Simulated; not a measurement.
**ZnSnIr2S4: a short molecular-dynamics run**

Aim: set ZnSnIr2S4 (a defect cell, 8 atoms, not relaxed) in motion for 20 steps of 1.5 fs under a Langevin thermostat at 300 K, and see how temperature, energy and positions respond.

Method: DFT PBE, plane waves, PAW, scalar-relativistic, no spin polarisation.

### 1 The structure to begin with

The cell holds 8 atoms (Ir2S4SnZn): a = 5.596 Å, b = 5.527 Å, c = 6.823 Å, α = 65.97°, β = 65.20°, γ = 89.15°.

Coordinates:

```cif
data_structure
_symmetry_space_group_name_H-M 'P 1'
_symmetry_Int_Tables_number 1
_cell_length_a 5.5961
_cell_length_b 5.5272
_cell_length_c 6.8225
_cell_angle_alpha 65.967
_cell_angle_beta 65.203
_cell_angle_gamma 89.150
_cell_volume 171.84
loop_
_atom_site_label
_atom_site_type_symbol
_atom_site_fract_x
_atom_site_fract_y
_atom_site_fract_z
_atom_site_occupancy
Ir1 Ir 0.01149 0.99177 0.00196 1
Ir2 Ir 0.73925 0.23658 0.50258 1
Zn1 Zn 0.25591 0.75459 0.49129 1
S1 S 0.48798 0.47656 0.01497 1
S2 S 0.37211 0.88549 0.76095 1
S3 S 0.10830 0.10822 0.25738 1
S4 S 0.88811 0.38229 0.74604 1
Sn1 Sn 0.62047 0.63880 0.25858 1
```

### 2 Dynamics

Input file input.yaml:

```yaml
crystal:
  lattice:
    - [0.041252, 5.595909, -0.011296]
    - [5.527044, 0.041252, 0.013301]
    - [2.77087, 2.829858, -5.555257]
  atoms:
    - { symbol: Ir, position: [0.011492, 0.991767, 0.001955] }
    - { symbol: Ir, position: [0.739253, 0.236578, 0.502583] }
    - { symbol: Zn, position: [0.255914, 0.754594, 0.491286] }
    - { symbol: S, position: [0.48798, 0.476555, 0.014973] }
    - { symbol: S, position: [0.372111, 0.88549, 0.760947] }
    - { symbol: S, position: [0.108302, 0.108222, 0.257385] }
    - { symbol: S, position: [0.888113, 0.382289, 0.746038] }
    - { symbol: Sn, position: [0.620471, 0.638801, 0.258584] }
kpoints:
  mp_grid: { grid: [3, 3, 3] }
magnetization:
  spin_polarized: false
scf:
  occupations: { method: fermi_dirac, width: 0.1 }
hamiltonian:
  pseudopotentials: { kind: paw }
  xc: pbe
basis:
  ecutwfc: 420
md:
  timestep: 1.5
  n_steps: 20
  ensemble: nvt_langevin
  temperature: 300.0
  initial_velocities: maxwell_boltzmann
  seed: 495455
```

The run is started by

```
$ dft run input.yaml --threads 2 --pin off --max-ram 2560MiB --backend cpu --events-out ev --progress --plain --runs-dir out
```

The log of the run (excerpt; [...] marks lines left out):

```text
Warning: md: disabling space-group detection — thermal motion breaks the input geometry's symmetry, so no spatial operation reduces the k-mesh or symmetrises the density; time reversal is kept, so that k and −k are solved as one point where they differ and the mesh holds both, and exact [...]
Warning: RAYON_NUM_THREADS=2 ignored (pool sized by the plan → 2); use --threads N
[...]
Pseudopotentials: kind: paw
Pseudopotential: Ir, paw, valence charge 17, recommended cutoff 420 eV (normal), Ir.paw
Pseudopotential: Zn, paw, valence charge 12, recommended cutoff 420 eV (normal), Zn.paw
Pseudopotential: S, paw, valence charge 6, recommended cutoff 420 eV (normal), S.paw
Pseudopotential: Sn, paw, valence charge 14, recommended cutoff 420 eV (normal), Sn.paw
Functional definition: PBE
[...]
Crystal: 8 atoms, lattice volume = 171.837 Å³
Basis set: ecut = 420 eV, 3393 PW (Γ), exchange–correlation on 80×80×96 points (8 copies of the dense FFT grid, shifted against one another)
Bands: 51, of which v1, the nominal top of the filled ones, is band 42 counted from 1 (41 counted from 0)
Symmetry: 1 space group operations
k-points: 14 of 27 (time reversal used)
[...]
SCF iter   1: F=—  HF=-36819.455913 eV  |F-HF|=—  |Δ(HF+E_count)|=         —  Δρ=6.20e-3  dr2=6.99e-2  ethr=1.77e-3  ⟨swp⟩=6.9  Hψ=2870  notcnv=0
[...]
md step     0: t =     0.00 fs  T =   262.5 K  F+E_penalty+E_count = -36819.44631741 eV  E_kin = 0.271446 eV  (9 SCF iters)
[...]
md step     6: t =     9.00 fs  T =   459.5 K  F+E_penalty+E_count = -36819.61329954 eV  E_kin = 0.475151 eV  (5 SCF iters)
[...]
md step     7: t =    10.50 fs  T =   541.7 K  F+E_penalty+E_count = -36819.68007381 eV  E_kin = 0.560178 eV  (5 SCF iters)
```

### 3 The output, continued

The log, continued (excerpt; [...] marks lines left out):

```text
SCF iter   1: F=—  HF=-36819.755827 eV  |F-HF|=—  |Δ(HF+E_count)|=         —  Δρ=8.84e-5  dr2=1.20e-5  ethr=1.80e-7  ⟨swp⟩=3.0  Hψ=1992  notcnv=0
[...]
md step     8: t =    12.00 fs  T =   586.7 K  F+E_penalty+E_count = -36819.75585739 eV  E_kin = 0.606654 eV  (4 SCF iters)
[...]
md step    11: t =    16.50 fs  T =   846.5 K  F+E_penalty+E_count = -36820.01823450 eV  E_kin = 0.875316 eV  (5 SCF iters)
[...]
md step    14: t =    21.00 fs  T =  1036.1 K  F+E_penalty+E_count = -36820.29109823 eV  E_kin = 1.071400 eV  (4 SCF iters)
[...]
md step    17: t =    25.50 fs  T =  1200.4 K  F+E_penalty+E_count = -36820.54431045 eV  E_kin = 1.241293 eV  (4 SCF iters)
[...]
md step    19: t =    28.50 fs  T =  1200.9 K  F+E_penalty+E_count = -36820.68506103 eV  E_kin = 1.241824 eV  (5 SCF iters)
[...]
md step    20: t =    30.00 fs  T =  1255.3 K  F+E_penalty+E_count = -36820.74716298 eV  E_kin = 1.298075 eV  (8 SCF iters)
SCF converged after 8 iterations
Free energy (F): -36820.747163 eV
[...]
E sigma→0 (E₀):  -36820.666117 eV
Entropy (-TS):   -0.162091 eV (-20.261 meV/atom)
Fermi energy:    9.251503 eV
[...]
--- Forces (eV/Å), atoms counted from 1 ---
  atom   1  Ir     1.34683234     1.00598251     3.29926588
  atom   2  Ir    -0.19210921     1.05332480    -0.92203167
  atom   3  Zn     0.41560062    -0.50129129    -0.64720146
  atom   4  S      0.04641989     0.52583674     0.02278926
  atom   5  S      0.41033050    -1.18734635    -0.74670085
  atom   6  S      0.10541854     0.15649575    -0.09159442
  atom   7  S     -0.62858026     0.10299688    -0.73702203
  atom   8  Sn    -1.50390353    -1.15600557    -0.17748655
[...]
--- MD trajectory: 20 steps, t = 0.0 → 30.0 fs ---
  final state: T = 1255.3 K   F+E_penalty+E_count = -36820.74716298 eV   E_kin = 1.298075 eV
```

Run time: 94 s. Hardware: 2 threads of Arm Neoverse V1, shared host; peak memory 0.55 GiB.

### 4 The trajectory

The trajectory, step by step (energies from step 0); msd is the mean square displacement from the start, the centre of mass held:

```
time (fs)  T (K)  potential energy change (meV/atom)  msd S (Å²)  msd Zn (Å²)  msd Ir (Å²)  msd Sn (Å²)
      0.0    262                                 0.0       0.000        0.000        0.000        0.000
      1.5    256                                 0.4       0.000        0.000        0.000        0.000
      3.0    257                                -0.9       0.000        0.000        0.000        0.000
      4.5    302                                -3.3       0.000        0.000        0.000        0.000
      6.0    354                                -7.6       0.001        0.000        0.000        0.000
      7.5    420                               -13.7       0.001        0.000        0.000        0.000
      9.0    459                               -20.9       0.002        0.000        0.000        0.001
     10.5    542                               -29.2       0.003        0.001        0.000        0.001
     12.0    587                               -38.7       0.004        0.001        0.001        0.001
     13.5    633                               -48.9       0.005        0.002        0.001        0.001
     15.0    736                               -59.9       0.007        0.002        0.001        0.002
     16.5    846                               -71.5       0.009        0.003        0.001        0.002
     18.0    914                               -83.1       0.011        0.004        0.002        0.002
     19.5    948                               -94.5       0.014        0.006        0.002        0.003
     21.0   1036                              -105.6       0.016        0.008        0.003        0.003
     22.5   1102                              -116.5       0.019        0.010        0.003        0.004
     24.0   1180                              -127.2       0.023        0.012        0.004        0.004
     25.5   1200                              -137.2       0.027        0.015        0.005        0.005
     27.0   1212                              -146.5       0.031        0.018        0.006        0.005
     28.5   1201                              -154.8       0.036        0.021        0.007        0.006
     30.0   1255                              -162.6       0.040        0.024        0.008        0.006
```

time (fs), T (K) and a bar:
```
      0.0        262 
      1.5        256 
      3.0        257 
      4.5        302 #
      6.0        354 ###
      7.5        420 #####
      9.0        459 ######
     10.5        542 #########
     12.0        587 ##########
     13.5        633 ###########
     15.0        736 ##############
     16.5        846 ##################
     18.0        914 ####################
     19.5        948 #####################
     21.0       1036 #######################
     22.5       1102 #########################
     24.0       1180 ############################
     25.5       1200 ############################
     27.0       1212 #############################
     28.5       1201 ############################
     30.0       1255 ##############################
```

### 5 Snapshots as a file

Positions (Å) and forces (eV/Å):

```xyz
8
Lattice="0.041 5.596 -0.011 5.527 0.041 0.013 2.771 2.830 -5.555" Properties=species:S:1:pos:R:3:forces:R:3 pbc="T T T" time_fs=3.0 T=257 dE=-0.0068
Ir    5.491    0.107   -0.003    2.661    2.039    2.785
Ir    2.729    5.569   -2.797   -1.846    2.288   -1.783
Zn    5.543    2.851   -2.721    1.891   -1.862   -2.140
S     2.688    2.790   -0.080   -0.264    0.195    0.219
S     7.016    4.280   -4.207    1.175   -0.525    0.588
S     1.304    1.333   -1.440    0.355   -1.649   -0.469
S     4.218    7.091   -4.136   -1.723   -0.368   -0.198
Sn    4.276    4.237   -1.432   -2.249   -0.119    0.999
8
Lattice="0.041 5.596 -0.011 5.527 0.041 0.013 2.771 2.830 -5.555" Properties=species:S:1:pos:R:3:forces:R:3 pbc="T T T" time_fs=7.5 T=420 dE=-0.1095
Ir    5.499    0.102   -0.006    2.644    2.235    3.015
Ir    2.724    5.571   -2.800   -1.702    2.254   -1.681
Zn    5.548    2.843   -2.726    1.693   -1.649   -1.998
S     2.676    2.786   -0.079   -0.216    0.224    0.184
S     7.018    4.289   -4.187    1.172   -0.674    0.365
S     1.285    1.314   -1.461    0.398   -1.575   -0.343
S     4.207    7.082   -4.115   -1.684   -0.385   -0.277
Sn    4.279    4.245   -1.424   -2.305   -0.431    0.734
8
Lattice="0.041 5.596 -0.011 5.527 0.041 0.013 2.771 2.830 -5.555" Properties=species:S:1:pos:R:3:forces:R:3 pbc="T T T" time_fs=12.0 T=587 dE=-0.3095
Ir    5.512    0.099   -0.008    2.558    2.274    3.183
Ir    2.718    5.573   -2.804   -1.505    2.190   -1.534
Zn    5.557    2.827   -2.739    1.432   -1.357   -1.747
S     2.661    2.788   -0.075   -0.173    0.270    0.150
S     7.027    4.289   -4.163    1.093   -0.802    0.130
S     1.267    1.285   -1.479    0.438   -1.409   -0.262
S     4.184    7.076   -4.096   -1.595   -0.409   -0.366
Sn    4.280    4.251   -1.414   -2.248   -0.758    0.445
8
Lattice="0.041 5.596 -0.011 5.527 0.041 0.013 2.771 2.830 -5.555" Properties=species:S:1:pos:R:3:forces:R:3 pbc="T T T" time_fs=15.0 T=736 dE=-0.4790
Ir    5.523    0.099   -0.008    2.442    2.185    3.232
Ir    2.713    5.576   -2.807   -1.341    2.116   -1.425
Zn    5.566    2.816   -2.748    1.253   -1.161   -1.556
S     2.652    2.791   -0.071   -0.148    0.307    0.128
S     7.036    4.287   -4.148    1.009   -0.885   -0.027
S     1.260    1.261   -1.489    0.437   -1.250   -0.222
S     4.166    7.069   -4.081   -1.510   -0.396   -0.426
Sn    4.277    4.253   -1.406   -2.143   -0.916    0.295
8
Lattice="0.041 5.596 -0.011 5.527 0.041 0.013 2.771 2.830 -5.555" Properties=species:S:1:pos:R:3:forces:R:3 pbc="T T T" time_fs=18.0 T=914 dE=-0.6650
Ir    5.535    0.101   -0.006    2.289    2.037    3.269
Ir    2.708    5.581   -2.811   -1.152    2.004   -1.304
Zn    5.576    2.804   -2.759    1.066   -0.975   -1.356
S     2.643    2.793   -0.066   -0.114    0.346    0.106
S     7.047    4.282   -4.132    0.906   -0.964   -0.194
S     1.253    1.233   -1.500    0.420   -1.048   -0.195
S     4.143    7.060   -4.068   -1.394   -0.355   -0.483
Sn    4.273    4.255   -1.398   -2.021   -1.045    0.155
8
Lattice="0.041 5.596 -0.011 5.527 0.041 0.013 2.771 2.830 -5.555" Properties=species:S:1:pos:R:3:forces:R:3 pbc="T T T" time_fs=22.5 T=1102 dE=-0.9324
Ir    5.554    0.107   -0.002    1.992    1.725    3.330
Ir    2.697    5.589   -2.818   -0.813    1.747   -1.108
Zn    5.594    2.786   -2.780    0.791   -0.755   -1.061
S     2.630    2.791   -0.055   -0.052    0.425    0.067
S     7.063    4.270   -4.109    0.739   -1.068   -0.443
S     1.243    1.184   -1.514    0.366   -0.656   -0.191
S     4.107    7.043   -4.053   -1.164   -0.239   -0.561
Sn    4.269    4.257   -1.383   -1.858   -1.178   -0.033
8
Lattice="0.041 5.596 -0.011 5.527 0.041 0.013 2.771 2.830 -5.555" Properties=species:S:1:pos:R:3:forces:R:3 pbc="T T T" time_fs=27.0 T=1212 dE=-1.1717
Ir    5.575    0.116    0.006    1.618    1.314    3.321
Ir    2.686    5.599   -2.824   -0.428    1.366   -0.958
Zn    5.613    2.768   -2.803    0.553   -0.589   -0.804
S     2.618    2.792   -0.047    0.013    0.493    0.033
S     7.083    4.258   -4.091    0.538   -1.167   -0.655
S     1.237    1.131   -1.530    0.228   -0.185   -0.139
S     4.066    7.024   -4.039   -0.860   -0.046   -0.658
Sn    4.263    4.256   -1.369   -1.662   -1.187   -0.141
8
Lattice="0.041 5.596 -0.011 5.527 0.041 0.013 2.771 2.830 -5.555" Properties=species:S:1:pos:R:3:forces:R:3 pbc="T T T" time_fs=30.0 T=1255 dE=-1.3008
Ir    5.589    0.122    0.012    1.347    1.006    3.299
Ir    2.679    5.607   -2.828   -0.192    1.053   -0.922
Zn    5.625    2.756   -2.817    0.416   -0.501   -0.647
S     2.612    2.797   -0.045    0.046    0.526    0.023
S     7.098    4.246   -4.083    0.410   -1.187   -0.747
S     1.234    1.094   -1.540    0.105    0.156   -0.092
S     4.039    7.012   -4.032   -0.629    0.103   -0.737
Sn    4.258    4.255   -1.360   -1.504   -1.156   -0.177
```

### 6 Outcome

| quantity | value |
| --- | --- |
| length | 20 steps of 1.5 fs |
| temperature, first and last step | 262 and 1255 K |
| temperature, second half | mean 1057 K, from 736 to 1255 K |
| potential energy, second half | -114 meV/atom from the start |
| mean square displacement, second half | S 0.021, Zn 0.011, Ir 0.004, Sn 0.004 Å² |

Against a set 300 K the second half averages 1057 K, going from 736 to 1255 K over that half; the potential energy of that half lies 114 meV/atom under the start, so the atoms have moved to lower-lying arrangements, and the energy set free heats the cell. No atom gets farther than 0.28 Å from its start, with the drift of the whole removed, against a typical distance of 2.3 Å between sites at the start. A run of 30 fs with 8 atoms shows the motion but fixes no equilibrium value.
